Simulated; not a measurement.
# TiSb: the cost of one run

Computed with an electronic-structure code (DFT PBE, scalar-relativistic, plane waves, PAW, unless a step's input says otherwise).

1 further run of the same task is left out (set aside as unsound or not needed).

## Step 1: The structure to begin with

The structure is hexagonal, space group P6_3/mmc (No. 194). The conventional cell has a = 4.097 Å, b = 4.097 Å, c = 5.597 Å, α = 90.00°, β = 90.00°, γ = 120.00°. Mn (site symmetry -3m) is surrounded by 6 Sb at 2.75 Å and 2 Mn at 2.80 Å. Around Sb (site symmetry -6m2) lie 6 Mn at 2.75 Å.

Coordinates:

```cif
data_structure
_symmetry_space_group_name_H-M 'P 1'
_symmetry_Int_Tables_number 1
_cell_length_a 4.0966
_cell_length_b 4.0966
_cell_length_c 5.5970
_cell_angle_alpha 90.000
_cell_angle_beta 90.000
_cell_angle_gamma 120.000
_cell_volume 81.35
loop_
_atom_site_label
_atom_site_type_symbol
_atom_site_fract_x
_atom_site_fract_y
_atom_site_fract_z
_atom_site_occupancy
Mn1 Mn 0.00000 0.00000 0.00000 1
Mn2 Mn 0.00000 0.00000 0.50000 1
Sb1 Sb 0.33333 0.66667 0.25000 1
Sb2 Sb 0.66667 0.33333 0.75000 1
```

This cell was relaxed beforehand with the same method: volume 20.34 Å³/atom, gap on the mesh none (metal), site moments up to 3.3 μB.

## Step 2: The substitution Mn → Ti

TiSb starts from the relaxed positions of MnSb, with all lengths scaled by 1.051, a guess from tabulated radii.

## Step 3: Probe: one point at the start (TiSb)

input.yaml

```yaml
crystal:
  lattice:
    - [4.305141666, 0.0, 0.0]
    - [-2.152570833, 3.7283620497, 0.0]
    - [0.0, 0.0, 5.8818928463]
  atoms:
    - { symbol: Ti, position: [0.0, 0.0, 0.0] }
    - { symbol: Ti, position: [0.0, 0.0, 0.5] }
    - { symbol: Sb, position: [0.3333333333, 0.6666666667, 0.25] }
    - { symbol: Sb, position: [0.6666666667, 0.3333333333, 0.75] }
basis:
  ecutwfc: 420
kpoints:
  mp_grid: { grid: [6, 6, 4] }
hamiltonian:
  xc: pbe
scf:
  occupations: { method: gaussian, width: 0.1 }
output:
  forces: true
  stress: true
  eigenvalues: true
```

Launch:

```sh
dft run input.yaml --threads 1 --pin off --max-ram 2560MiB --backend cpu --events-out ev --progress --plain --runs-dir out
```

What time and memory should one allow on 1 thread of Intel Xeon 6975P-C (Granite Rapids), shared host?

About 2.2 s, with a peak of 0.41 GiB.
